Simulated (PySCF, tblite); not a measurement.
# C5H7F2GeSi+: geometry, infrared bands and NMR shifts

Wanted: the infrared bands and NMR shifts of C5H7F2GeSi+ (`[F][GeH]([F])[C]1=CC=CC[SiH+]1`), by calculation.

The runs use tblite 0.8.0 and PySCF 2.14.0, with density-fitted response routines of our own; the level of theory stands in each step. All values are computed, except where a source is named. Atoms count from 0, in the outputs and in this text.

**1. The starting structure**

16 atoms, charge 1, multiplicity 1; geometry from: force field or distance geometry start.

Bonds of the start (Å): F0–Ge1 1.77, Ge1–F2 1.76, Ge1–C3 1.92, C3–C4 1.35, C4–C5 1.49, C5–C6 1.35, C6–C7 1.51, C7–Si8 1.85, Si8–C3 1.81, Ge1–H9 1.54, C4–H10 1.08, C5–H11 1.09, C6–H12 1.09, C7–H13 1.11, C7–H14 1.11, Si8–H15 1.47.

**2. Relaxing the molecule with GFN2-xTB**

Job settings and geometry (Å):

```
{"job": {"kind": "relax", "xc": "GFN2-xTB", "basis": "xTB"}, "charge": 1, "multiplicity": 1}
F      3.259400     0.339900     1.666400
Ge     2.744500     0.260500    -0.022900
F      3.573000    -1.090000    -0.796200
C      0.847600     0.002500    -0.106000
C      0.309000    -1.215700     0.093100
C     -1.153800    -1.504100     0.039500
C     -2.140800    -0.590700    -0.047200
C     -1.982100     0.911300     0.010000
Si    -0.239900     1.425000    -0.341000
H      3.118700     1.576100    -0.728100
H      0.969000    -2.058200     0.241400
H     -1.435400    -2.551500     0.072000
H     -3.162900    -0.966800    -0.052500
H     -2.655700     1.373500    -0.746500
H     -2.275500     1.273400     1.018800
H      0.217200     2.823800    -0.312400
```

The run is started by

```console
OMP_NUM_THREADS=1 python probes_run.py task.json out
```

One launch serves the whole session: the jobs run in the order shown.

The program printed:

```text
step      E/eV     max force
  0    -733.95111    2.224
  1    -734.10542    0.979
  2    -734.16783    0.526
  3    -734.19899    0.427
  4    -734.22842    0.580
  5    -734.25286    0.489
  6    -734.27057    0.292
  7    -734.28001    0.225
  8    -734.28886    0.309
  9    -734.29830    0.317
 10    -734.30701    0.257
 11    -734.31354    0.236
 12    -734.31884    0.191
 13    -734.32501    0.181
 14    -734.33183    0.217
 15    -734.33717    0.157
 16    -734.34075    0.151
 17    -734.34410    0.139
 18    -734.34817    0.191
 19    -734.35231    0.180
 20    -734.35575    0.130
 21    -734.35891    0.140
 22    -734.36286    0.214
 23    -734.36802    0.249
 24    -734.37342    0.191
 25    -734.37807    0.165
 26    -734.38225    0.154
 27    -734.38677    0.169
 28    -734.39192    0.176
 29    -734.39627    0.140
 30    -734.39890    0.124
 31    -734.40052    0.088
 32    -734.40172    0.079
 33    -734.40257    0.089
 34    -734.40311    0.090
 35    -734.40352    0.068
 36    -734.40393    0.053
 37    -734.40427    0.044
 38    -734.40450    0.034
 39    -734.40468    0.033
 40    -734.40491    0.039
 41    -734.40521    0.044
 42    -734.40551    0.044
 43    -734.40575    0.040
 44    -734.40599    0.049
 45    -734.40631    0.057
 46    -734.40674    0.053
 47    -734.40716    0.046
 48    -734.40749    0.047
 49    -734.40778    0.042
 50    -734.40815    0.048
 51    -734.40864    0.052
 52    -734.40917    0.047
 53    -734.40961    0.044
 54    -734.40999    0.044
 55    -734.41038    0.047
 56    -734.41083    0.051
 57    -734.41140    0.059
 58    -734.41212    0.065
 59    -734.41301    0.077
 60    -734.41392    0.073
 61    -734.41466    0.058
 62    -734.41534    0.061
 63    -734.41622    0.071
 64    -734.41758    0.101
 65    -734.41944    0.181
 66    -734.42170    0.165
 67    -734.42460    0.178
 68    -734.42876    0.150
 69    -734.43048    0.124
 70    -734.43322    0.163
 71    -734.43359    0.191
 72    -734.43560    0.086
 73    -734.43681    0.111
 74    -734.43909    0.125
 75    -734.44281    0.131
 76    -734.44660    0.159
 77    -734.45025    0.118
 78    -734.45090    0.180
 79    -734.45431    0.114
 80    -734.45643    0.101
 81    -734.46144    0.149
 82    -734.46289    0.171
 83    -734.46539    0.145
 84    -734.46785    0.113
 85    -734.47036    0.123
 86    -734.47183    0.168
 87    -734.47357    0.142
 88    -734.47595    0.101
 89    -734.47945    0.202
 90    -734.48387    0.145
 91    -734.48975    0.130
 92    -734.49451    0.303
 93    -734.50293    0.152
 94    -734.50870    0.132
 95    -734.51007    0.366
 96    -734.51601    0.135
 97    -734.51897    0.102
 98    -734.52303    0.137
 99    -734.52534    0.134
100    -734.52795    0.140
101    -734.52977    0.108
102    -734.53188    0.122
103    -734.53420    0.199
104    -734.53644    0.127
105    -734.53837    0.120
106    -734.54080    0.127
107    -734.54262    0.109
108    -734.54431    0.074
109    -734.54540    0.050
110    -734.54608    0.050
111    -734.54668    0.049
112    -734.54734    0.060
113    -734.54797    0.053
114    -734.54855    0.068
115    -734.54917    0.058
116    -734.54996    0.069
117    -734.55128    0.097
118    -734.55367    0.128
119    -734.55664    0.129
120    -734.55897    0.108
121    -734.56075    0.087
122    -734.56138    0.204
123    -734.56309    0.091
124    -734.56414    0.092
125    -734.56603    0.098
126    -734.56824    0.139
127    -734.57041    0.172
128    -734.57342    0.172
129    -734.57635    0.149
130    -734.57867    0.109
131    -734.58020    0.147
132    -734.58170    0.127
133    -734.58324    0.087
134    -734.58441    0.113
135    -734.58518    0.090
136    -734.58597    0.074
137    -734.58699    0.064
138    -734.58810    0.072
139    -734.58936    0.072
140    -734.59053    0.072
141    -734.59101    0.102
142    -734.59234    0.071
143    -734.59306    0.062
144    -734.59360    0.033
145    -734.59400    0.039
146    -734.59425    0.035
147    -734.59442    0.033
148    -734.59459    0.031
149    -734.59480    0.029
150    -734.59503    0.034
151    -734.59522    0.031
152    -734.59539    0.023
153    -734.59553    0.021
154    -734.59564    0.019
155    -734.59576    0.025
156    -734.59591    0.030
157    -734.59612    0.037
158    -734.59643    0.042
159    -734.59681    0.048
160    -734.59719    0.038
161    -734.59749    0.041
162    -734.59773    0.034
163    -734.59793    0.030
164    -734.59815    0.041
165    -734.59843    0.048
166    -734.59889    0.060
167    -734.59967    0.066
168    -734.60049    0.046
169    -734.60120    0.042
170    -734.60166    0.035
171    -734.60208    0.043
172    -734.60255    0.038
173    -734.60293    0.029
174    -734.60311    0.021
175    -734.60318    0.024
176    -734.60324    0.018
177    -734.60330    0.015
178    -734.60335    0.013
179    -734.60340    0.012
180    -734.60343    0.010
181    -734.60345    0.011
182    -734.60347    0.009
```

Along the way: (not every step is listed)

```csv
step,energy from step 0 (eV),largest force (eV/Å)
0,0.0000,2.2238
1,-0.1543,0.9792
2,-0.2167,0.5265
3,-0.2479,0.4271
4,-0.2773,0.5796
5,-0.3018,0.4891
6,-0.3195,0.2925
7,-0.3289,0.2254
8,-0.3378,0.3091
24,-0.4223,0.1905
40,-0.4538,0.0393
56,-0.4597,0.0509
72,-0.4845,0.0860
88,-0.5248,0.1007
104,-0.5853,0.1267
120,-0.6079,0.1084
136,-0.6349,0.0739
152,-0.6443,0.0230
168,-0.6494,0.0463
177,-0.6522,0.0149
178,-0.6522,0.0125
179,-0.6523,0.0124
180,-0.6523,0.0105
181,-0.6523,0.0112
182,-0.6524,0.0090
```

Distances of close pairs at the start and the end, largest changes first:

```csv
bond,before (Å),after (Å),change (Å)
Ge1–C3,1.916,1.996,+0.080
C4–C5,1.492,1.437,-0.055
Ge1–H9,1.539,1.494,-0.045
C3–Si8,1.806,1.850,+0.044
C7–Si8,1.850,1.894,+0.044
F0–Ge1,1.768,1.734,-0.034
Ge1–F2,1.763,1.734,-0.029
C7–H13,1.113,1.096,-0.017
```

The end geometry stands in the next job.

**3. Infrared spectrum with GFN2-xTB**

Job settings and geometry (Å):

```
{"job": {"kind": "ir", "xc": "GFN2-xTB", "basis": "xTB"}, "charge": 1, "multiplicity": 1}
F      2.918143     1.709794    -0.909903
Ge     2.837049     0.172937    -0.110501
F      3.071609     0.712329     1.520489
C      0.862047    -0.113882    -0.101830
C      0.226755    -1.246613    -0.506390
C     -1.192372    -1.472280    -0.501635
C     -2.141575    -0.608367    -0.104484
C     -1.943680     0.779006     0.419599
Si    -0.130399     1.316345     0.525384
H      3.962418    -0.709934    -0.540570
H      0.824952    -2.073223    -0.871447
H     -1.508227    -2.442494    -0.857979
H     -3.175522    -0.922089    -0.158208
H     -2.525570     1.460285    -0.212163
H     -2.441328     0.841168     1.394313
H      0.348102     2.605963     1.003913
```

The program printed:

```text
mode    cm-1     km/mol
  1      29.3      9.62
  2      50.4      0.03
  3      87.5     30.43
  4      99.1      0.00
  5     172.1      0.01
  6     182.3     19.82
  7     213.1      1.80
  8     232.5     33.59
  9     316.3     24.59
 10     375.4     14.99
 11     411.3      0.13
 12     448.5      5.47
 13     463.9     52.06
 14     490.2    114.10
 15     495.1    105.06
 16     519.4     16.22
 17     520.4     31.97
 18     540.5     78.36
 19     661.3    105.11
 20     708.7     36.50
 21     759.5      4.32
 22     803.2     62.13
 23     887.1     53.34
 24     907.1      2.92
 25     934.4      1.09
 26     946.7     41.92
 27    1038.4      1.56
 28    1083.7      1.13
 29    1195.3     10.04
 30    1259.1     27.73
 31    1282.2     16.76
 32    1347.2     64.10
 33    1354.5     36.67
 34    1491.0    159.05
 35    1621.7     47.76
 36    1969.0    169.89
 37    2338.8     45.09
 38    2913.1      6.58
 39    2945.0     16.57
 40    3041.8      0.36
 41    3069.0      1.70
 42    3091.1      0.09
```

Which atoms move in the most intense modes:

```csv
cm⁻¹,km/mol,atoms
490,114.1,"F0 41 %, F2 37 %, Ge1 21 %"
495,105.1,"H15 29 %, F2 26 %, F0 21 %, Ge1 15 %"
540,78.4,"H9 36 %, C4 14 %, C6 10 %"
661,105.1,"C7 23 %, H13 17 %, H14 17 %, H12 14 %"
803,62.1,"C7 26 %, Si8 19 %, C5 17 %, C4 14 %"
1347,64.1,"H14 28 %, H13 28 %, H11 11 %"
1491,159.1,"C4 49 %, C3 29 %, C5 13 %"
1969,169.9,H9 98 %
```

**4. Nuclear shieldings: PBE0/pcSseg-1**

Settings changed since step 3:

```diff
@@ -1,2 +1,2 @@
-{"job": {"kind": "ir", "xc": "GFN2-xTB", "basis": "xTB"}, "charge": 1, "multiplicity": 1}
+{"job": {"kind": "nmr", "xc": "PBE0", "basis": "pcSseg-1"}, "charge": 1, "multiplicity": 1}
 F      2.918143     1.709794    -0.909903
```

With the program's defaults for keys left out, this is: GIAO PBE0/pcSseg-1 NMR shielding, non-relativistic, gas phase.

The program printed:

```text
coarse grid: 67632 points
cycle   1  E = -2759.4094466577  dE =  6.686e-01  |g| = 1.245e+00  |ddm| = 4.038e+00
cycle   2  E = -2759.1168169220  dE =  2.926e-01  |g| = 1.852e+00  |ddm| = 1.935e+00
cycle   3  E = -2759.6002356161  dE = -4.834e-01  |g| = 2.122e-01  |ddm| = 1.275e+00
cycle   4  E = -2759.6057501429  dE = -5.515e-03  |g| = 8.347e-02  |ddm| = 1.687e-01
cycle   5  E = -2759.6066909464  dE = -9.408e-04  |g| = 3.272e-02  |ddm| = 8.214e-02
cycle   6  E = -2759.6069921401  dE = -3.012e-04  |g| = 5.135e-03  |ddm| = 3.397e-02
cycle   7  E = -2759.6069975562  dE = -5.416e-06  |g| = 2.845e-03  |ddm| = 6.768e-03
final grid: 141816 points
cycle   8  E = -2759.6069305894  dE =  3.772e-06  |g| = 4.737e-03  |ddm| = 6.541e-03
cycle   9  E = -2759.6069183244  dE =  1.227e-05  |g| = 8.277e-03  |ddm| = 1.076e-02
cycle  10  E = -2759.6069364913  dE = -1.817e-05  |g| = 6.504e-04  |ddm| = 6.889e-03
cycle  11  E = -2759.6069366134  dE = -1.220e-07  |g| = 8.088e-05  |ddm| = 6.619e-04
cycle  12  E = -2759.6069366148  dE = -1.434e-09  |g| = 1.454e-05  |ddm| = 7.595e-05
cycle  13  E = -2759.6069366148  dE = -4.911e-11  |g| = 7.150e-06  |ddm| = 1.730e-05
converged SCF energy = -2759.6069366148

GIAO shielding tensors (ppm)
atom      isotropic    diamagn.    paramagn.     s11        s22        s33       span
  0 F      313.069     475.614    -162.546    243.734    323.784    371.688    127.954
  1 Ge    1331.086    2752.842   -1421.756   1285.466   1294.741   1413.051    127.586
  2 F      312.541     475.613    -163.072    243.097    323.285    371.241    128.144
  3 C       26.364     270.976    -244.612    -66.954     -7.640    153.686    220.639
  4 C       11.053     251.842    -240.790   -111.794    -16.846    161.797    273.591
  5 C       53.234     254.475    -201.240    -55.674     42.269    173.107    228.781
  6 C       18.083     256.159    -238.077    -93.399    -16.889    164.537    257.936
  7 C      146.252     261.942    -115.690    102.846    153.423    182.487     79.640
  8 Si      68.201     883.144    -814.943   -166.111     22.068    348.646    514.757
  9 H       24.815      24.752       0.062     18.435     18.620     37.389     18.954
 10 H       22.517      30.829      -8.311     19.363     19.732     28.458      9.095
 11 H       24.020      28.642      -4.622     21.392     24.035     26.634      5.242
 12 H       23.506      28.575      -5.069     20.289     22.682     27.546      7.257
 13 H       27.964      28.810      -0.846     23.312     25.801     34.779     11.467
 14 H       27.912      28.800      -0.888     23.234     25.824     34.679     11.446
 15 H       22.786      27.952      -5.166     20.322     23.206     24.831      4.508
```

Run time: 50 s. Hardware: 1 thread of Arm Neoverse V1, shared host; peak memory 1 GiB.

The references, computed at this level on geometries of the same kind, shield at (ppm): 1H TMS 31.72, 13C TMS 186.9, 29Si TMS 349.2, 19F CFCl3 170.9, 73Ge GeMe4 1331. Their shielding less the atom's gives the shift. The references are single molecules in the gas phase, so shifts against H2O, NH3, PH3, H3PO4 or CFCl3 are not on the usual liquid scales and can be off by tens of ppm. Atoms listed in one row are averaged.

```csv
atoms,environment,σ (ppm),δ (ppm)
C4,alkene CH,11.1,175.9
C6,alkene CH,18.1,168.8
C3,fully substituted alkene carbon,26.4,160.6
C5,alkene CH,53.2,133.7
C7,allylic sp3 CH2 bonded to Si,146.3,40.7
H10,hydrogen on an alkene CH,22.52,9.20
H15,"hydrogen on a silicon bonded to 2 C, in a 6-membered ring",22.79,8.93
H12,hydrogen on an alkene CH,23.51,8.21
H11,hydrogen on an alkene CH,24.02,7.70
H9,"hydrogen on a germanium bonded to C, 2 F",24.81,6.90
"H13, H14",hydrogen on an allylic sp3 CH2 bonded to Si,27.94,3.78
"F0, F2",fluorine bonded to Ge,312.8,-141.9
Ge1,"germanium bonded to C, 2 F, H",1331,0
Si8,"silicon bonded to 2 C, H, in a 6-membered ring",68.2,281.0
```

Charges from the same density, by scheme (e):

```csv
atoms,Mulliken,IAO,Hirshfeld,ESP fit
"F0, F2",-0.48,-0.52,-0.23,-0.33
Ge1,1.30,1.34,0.59,0.86
C3,-0.87,-0.55,-0.17,-0.73
C4,0.13,-0.01,0.04,0.51
C5,-0.13,-0.17,-0.02,-0.60
C6,-0.07,-0.05,0.04,0.32
C7,-0.56,-0.56,-0.12,-0.62
Si8,1.03,1.05,0.64,1.03
```

Mayer bond orders: F0–Ge1 0.81, Ge1–F2 0.81, Ge1–C3 0.76, C3–C4 1.54, C4–C5 1.25, C5–C6 1.76, C6–C7 1.08, C7–Si8 0.95, Si8–C3 1.12.

Ring of atoms C3, C4, C5, C6, C7, Si8: NICS(0) 1.6, NICS(1) -2.4, NICS(1)zz -2.8 ppm (means of both faces).

**5. Outcome**

```
                                                                 quantity                                   value
                                strongest single infrared mode (GFN2-xTB)                   1969 cm⁻¹, 170 km/mol
                                             zero-point energy (GFN2-xTB)                           61.9 kcal/mol
                                   13C shifts against TMS (PBE0/pcSseg-1)    175.9, 168.8, 160.6, 133.7, 40.7 ppm
   1H shifts against TMS (PBE0/pcSseg-1, means over atoms taken as alike)  9.20, 8.93, 8.21, 7.70, 6.90, 3.78 ppm
19F shifts against CFCl3 (PBE0/pcSseg-1, means over atoms taken as alike)                              -141.9 ppm
                                73Ge shifts against GeMe4 (PBE0/pcSseg-1)                                   0 ppm
                                  29Si shifts against TMS (PBE0/pcSseg-1)                               281.0 ppm
```

Over 182 steps the energy fell by 0.652 eV; of the close pairs, Ge1–C3 changed most, 1.916 to 1.996 Å. All 42 modes are real, so the xTB geometry is a minimum. The strongest single mode, at 1969 cm⁻¹, moves mainly H9. Unscaled tight-binding wavenumbers are off by several per cent, some by more. Its intensities can rank the bands wrongly. At PBE0/pcSseg-1: The largest span, 515 ppm, is at Si8, where the paramagnetic term is -815 ppm. Spin-orbit coupling is left out, which matters for shieldings and couplings at and beside the heavy atoms.
